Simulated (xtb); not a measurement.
# singlet CH4BCl2Ge+: levels of theory compared

Wanted: a comparison of 3 runs (GFN2-xTB, GFN0-xTB, GFN1-xTB) of singlet CH4BCl2Ge+. 

Program for the calculation: xtb 6.7.1.

16 further runs of the same task are left out: 16 set aside as unsound or not needed.

### Step 1. The system as given

CH4BCl2Ge+: 9 atoms, total charge +1, spin state singlet. As SMILES of the parent species, `[CH2][GeH2][B](Cl)Cl`. The shape comes from GFN2-xTB, which is rough for such elements, and wasn't checked as a minimum. This is one conformer, not always the lowest. That shape belongs to the parent species and isn't relaxed for this state.

Bond lengths: C1–Ge2 1.895 Å, Ge2–B3 2.045 Å, B3–Cl4 1.704 Å, B3–Cl5 1.705 Å, C1–H6 1.077 Å, C1–H7 1.077 Å, Ge2–H8 1.497 Å, Ge2–H9 1.499 Å. Some angles: C1–Ge2–B3 108.1°, Ge2–B3–Cl4 120.6°, Ge2–B3–Cl5 119.8°, Cl4–B3–Cl5 119.3°, C1–Ge2–H8 108.8°, C1–Ge2–H9 108.7°, B3–Ge2–H8 112.1°, B3–Ge2–H9 111.6°, Ge2–C1–H6 121.5°, Ge2–C1–H7 121.8°.

### Step 2. Energy and forces at GFN2-xTB (run 1)

File detailed.inp:

```
$chrg 1
$spin 0
$end
```

File input.xyz:

```xyz
9

C     -1.22516     1.09444     0.18957
Ge    -0.21854    -0.45104     0.62527
B      1.31522    -0.61198    -0.71845
Cl     1.11912    -1.50997    -2.15314
Cl     2.74628     0.28550    -0.48436
H     -0.88871     2.07992     0.46317
H     -2.01449     1.07037    -0.54203
H     -1.12378    -1.64340     0.59156
H      0.29006    -0.31386     2.02842
```

Command:

```bash
$ xtb input.xyz -I detailed.inp --grad --json --gfn 2 --parallel 1 | tee run.log
```

Output:

```text
* xtb version 6.7.1
[...]
          :  # basis functions                  42          :
[...]
          :  # electrons                        28          :
[...]
          :  Hamiltonian                  GFN2-xTB          :
[...]
          :  net charge                          1          :
          :  unpaired electrons                  0          :
[...]
   *** convergence criteria satisfied after 18 iterations ***
[...]
         ::                     SUMMARY                     ::
         :::::::::::::::::::::::::::::::::::::::::::::::::::::
         :: total energy             -15.943734162366 Eh    ::
         :: gradient norm              0.059555241669 Eh/a0 ::
         :: HOMO-LUMO gap              1.120697413172 eV    ::
         ::.................................................::
         :: SCC energy               -16.025193923488 Eh    ::
         :: -> isotropic ES            0.119235726965 Eh    ::
         :: -> anisotropic ES         -0.013536691809 Eh    ::
         :: -> anisotropic XC          0.002539572871 Eh    ::
         :: -> dispersion             -0.005703100514 Eh    ::
         :: repulsion energy           0.081459761122 Eh    ::
         :: add. restraining           0.000000000000 Eh    ::
         :: total charge               1.000000000000 e     ::
         :::::::::::::::::::::::::::::::::::::::::::::::::::::
[...]
        14        2.0000           -0.6033624             -16.4183 (HOMO)
        15                         -0.5621776             -15.2976 (LUMO)
[...]
     #   Z          covCN         q      C6AA      α(0)
     1   6 C        2.748    -0.048    29.166     8.843
     2  32 Ge       3.772     0.076   170.242    23.419
     3   5 B        2.593     0.369    16.667     6.939
     4  17 Cl       0.960     0.033    98.203    15.161
     5  17 Cl       0.962     0.029    98.331    15.171
     6   1 H        0.926     0.157     1.344     1.813
     7   1 H        0.926     0.158     1.338     1.809
     8   1 H        0.938     0.110     1.698     2.037
     9   1 H        0.938     0.116     1.642     2.004
[...]
     #   Z sym  total        # sym  WBO       # sym  WBO       # sym  WBO
 ---------------------------------------------------------------------------
     1   6 C    3.791 --     2 Ge   1.249     6 H    0.942     7 H    0.942
                             3 B    0.196     4 Cl   0.151     5 Cl   0.147
     2  32 Ge   3.530 --     1 C    1.249     8 H    0.811     9 H    0.801
                             3 B    0.573
     3   5 B    3.457 --     4 Cl   1.329     5 Cl   1.324     2 Ge   0.573
                             1 C    0.196
     4  17 Cl   1.613 --     3 B    1.329     1 C    0.151     5 Cl   0.101
     5  17 Cl   1.605 --     3 B    1.324     1 C    0.147     4 Cl   0.101
     6   1 H    0.975 --     1 C    0.942
     7   1 H    0.975 --     1 C    0.942
     8   1 H    0.988 --     2 Ge   0.811
     9   1 H    0.986 --     2 Ge   0.801
 ---------------------------------------------------------------------------
[...]
molecular dipole:
                 x           y           z       tot (Debye)
 q only:        0.182      -0.141      -0.047
   full:        0.997      -0.170      -0.807       3.289
molecular quadrupole (traceless):
[...]
          | TOTAL ENERGY              -15.943734162366 Eh   |
          | GRADIENT NORM               0.059555241669 Eh/α |
          | HOMO-LUMO GAP               1.120697413172 eV   |
           -------------------------------------------------
[...]
```

Standard error:

```text
normal termination of xtb
```

It took 0.052 s on 1 thread of Intel Xeon Platinum 8488C (Sapphire Rapids), shared host.

### Step 3. Energy and forces at GFN0-xTB (run 2)

File mol.coord:

```
$coord
     -2.315216858847      2.068191859835      0.358235381445  c
     -0.412980747276     -0.852342071251      1.181589053945  ge
      2.485405593630     -1.156474593748     -1.357673734237  b
      2.114830300591     -2.853429756401     -4.068844907977  cl
      5.189717061537      0.539516808581     -0.915307745724  cl
     -1.679418504216      3.930479161132      0.875264449143  h
     -3.806834380797      2.022706152016     -1.024288251331  h
     -2.123636424332     -3.105575913210      1.117886386284  h
      0.548133959709     -0.593109441475      3.833158265713  h
$end
```

Command:

```bash
$ xtb mol.coord --gfn 0 -c 1 --grad > xtb.out 2> xtb.err
```

Output:

```text
* xtb version 6.7.1
[...]
          :  # basis functions                  46          :
[...]
          :  # electrons                        28          :
[...]
 Zeroth order Hamiltonian       ...        0 min,  0.000 sec ( 12.454%)
[...]
         ::                     SUMMARY                     ::
         :::::::::::::::::::::::::::::::::::::::::::::::::::::
         :: total energy             -14.561365495195 Eh    ::
         :: gradient norm              0.063734069637 Eh/a0 ::
         :: HOMO-LUMO gap              1.205524599691 eV    ::
         ::.................................................::
         :: H0 energy                -15.945423617345 Eh    ::
         :: repulsion energy           0.108211627756 Eh    ::
         :: electrostat energy         1.278293355488 Eh    ::
         :: -> Gsolv                   0.000000000000 Eh    ::
         ::    -> Gsasa                0.000000000000 Eh    ::
         ::    -> Gshift               0.000000000000 Eh    ::
         :: dispersion energy         -0.002446861094 Eh    ::
         :: short-range corr.         -0.000000000000 Eh    ::
         :: add. restraining           0.000000000000 Eh    ::
         :: total charge               1.000000000000 e     ::
         :::::::::::::::::::::::::::::::::::::::::::::::::::::
[...]
        14        2.0000           -0.4125685             -11.2266 (HOMO)
        15                         -0.3682663             -10.0210 (LUMO)
[...]
     #   Z          covCN         q      C6AA      α(0)
     1   6 c        2.748    -0.553    48.313    11.345
     2  32 ge       3.772     0.685   172.652    23.430
     3   5 b        2.593     0.036    36.257     9.933
     4  17 cl       0.960     0.039    96.127    14.988
     5  17 cl       0.962     0.038    96.179    14.992
     6   1 h        0.926     0.338     0.606     1.218
     7   1 h        0.926     0.339     0.604     1.215
     8   1 h        0.938     0.039     2.466     2.455
     9   1 h        0.938     0.039     2.454     2.449
[...]
     #   Z sym  total        # sym  WBO       # sym  WBO       # sym  WBO
 ---------------------------------------------------------------------------
     1   6 c    3.780 --     2 ge   1.394     7 h    0.953     6 h    0.953
                             3 b    0.194
     2  32 ge   3.800 --     1 c    1.394     8 h    0.881     9 h    0.880
                             3 b    0.468
     3   5 b    2.609 --     4 cl   0.966     5 cl   0.961     2 ge   0.468
                             1 c    0.194
     4  17 cl   1.164 --     3 b    0.966
     5  17 cl   1.156 --     3 b    0.961
     6   1 h    0.986 --     1 c    0.953
     7   1 h    0.986 --     1 c    0.953
     8   1 h    0.975 --     2 ge   0.881
     9   1 h    0.976 --     2 ge   0.880
 ---------------------------------------------------------------------------
[...]
          | TOTAL ENERGY              -14.561365495195 Eh   |
          | GRADIENT NORM               0.063734069637 Eh/α |
          | HOMO-LUMO GAP               1.205524599691 eV   |
           -------------------------------------------------
[...]
```

Standard error:

```text
normal termination of xtb
```

It took 0.047 s on 1 thread of Intel Xeon Platinum 8488C (Sapphire Rapids), shared host.

### Step 4. Energy and forces at GFN1-xTB (run 3)

File coord:

```
$coord angs
    -1.2251600     1.0944400     0.1895700  C
    -0.2185400    -0.4510400     0.6252700  Ge
     1.3152200    -0.6119800    -0.7184500  B
     1.1191200    -1.5099700    -2.1531400  Cl
     2.7462800     0.2855000    -0.4843600  Cl
    -0.8887100     2.0799200     0.4631700  H
    -2.0144900     1.0703700    -0.5420300  H
    -1.1237800    -1.6434000     0.5915600  H
     0.2900600    -0.3138600     2.0284200  H
$end
```

Command:

```bash
$ xtb coord --gfn 1 --grad --chrg 1 | tee coord.out
```

Output:

```text
* xtb version 6.7.1
[...]
          :  # basis functions                  46          :
[...]
          :  # electrons                        28          :
[...]
          :  Hamiltonian                  GFN1-xTB          :
[...]
          :  net charge                          1          :
          :  unpaired electrons                  0          :
[...]
   *** convergence criteria satisfied after 14 iterations ***
[...]
         ::                     SUMMARY                     ::
         :::::::::::::::::::::::::::::::::::::::::::::::::::::
         :: total energy             -15.351818271582 Eh    ::
         :: gradient norm              0.050984720233 Eh/a0 ::
         :: HOMO-LUMO gap              0.948883621061 eV    ::
         ::.................................................::
         :: SCC energy               -15.457644024813 Eh    ::
         :: -> electrostatic           0.122675396045 Eh    ::
         :: repulsion energy           0.109687494944 Eh    ::
         :: dispersion energy         -0.003861741712 Eh    ::
         :: halogen bond corr.         0.000000000000 Eh    ::
         :: add. restraining           0.000000000000 Eh    ::
         :: total charge               1.000000000000 e     ::
         :::::::::::::::::::::::::::::::::::::::::::::::::::::
[...]
        14        2.0000           -0.6196738             -16.8622 (HOMO)
        15                         -0.5848030             -15.9133 (LUMO)
[...]
     #   Z sym  total        # sym  WBO       # sym  WBO       # sym  WBO
 ---------------------------------------------------------------------------
     1   6 C    3.763 --     2 Ge   1.278     6 H    0.943     7 H    0.943
                             3 B    0.213     4 Cl   0.127     5 Cl   0.123
     2  32 Ge   4.023 --     1 C    1.278     8 H    0.872     9 H    0.865
                             3 B    0.596     4 Cl   0.168     5 Cl   0.166
     3   5 B    3.351 --     4 Cl   1.266     5 Cl   1.258     2 Ge   0.596
                             1 C    0.213
     4  17 Cl   1.655 --     3 B    1.266     2 Ge   0.168     1 C    0.127
     5  17 Cl   1.642 --     3 B    1.258     2 Ge   0.166     1 C    0.123
     6   1 H    0.989 --     1 C    0.943
     7   1 H    0.988 --     1 C    0.943
     8   1 H    0.996 --     2 Ge   0.872
     9   1 H    0.996 --     2 Ge   0.865
 ---------------------------------------------------------------------------
[...]
          | TOTAL ENERGY              -15.351818271582 Eh   |
          | GRADIENT NORM               0.050984720233 Eh/α |
          | HOMO-LUMO GAP               0.948883621061 eV   |
           -------------------------------------------------
[...]
```

Standard error:

```text
normal termination of xtb
```

Run time: 0.067 s. Hardware: 1 thread of Intel Xeon Platinum 8488C (Sapphire Rapids), shared host.

### Step 5. The series

| run | level | energy (Eh) | HOMO energy (eV) | LUMO energy (eV) | HOMO–LUMO gap (eV) | wall time |
| --- | --- | --- | --- | --- | --- | --- |
| 1 | GFN2-xTB | -15.943734 | -16.42 | -15.30 | 1.12 | 0.052 s |
| 2 | GFN0-xTB | -14.561365 | -11.23 | -10.02 | 1.21 | 0.047 s |
| 3 | GFN1-xTB | -15.351818 | -16.86 | -15.91 | 0.95 | 0.067 s |

### Step 6. Outcome

```
                       quantity          value
            run 3: total energy   -15.35182 Eh
             run 3: HOMO energy      -16.86 eV
             run 3: LUMO energy      -15.91 eV
           run 3: HOMO–LUMO gap        0.95 eV
       run 3: dispersion energy  -10.14 kJ/mol
run 3: largest force on an atom     1.650 eV/Å
```

The HOMO–LUMO gap runs from 0.95 eV (GFN1-xTB) to 1.21 eV (GFN0-xTB). Force-field and semi-empirical energies have zeros of their own, so their totals don't compare. All runs together took 0.17 s, the longest 0.067 s.
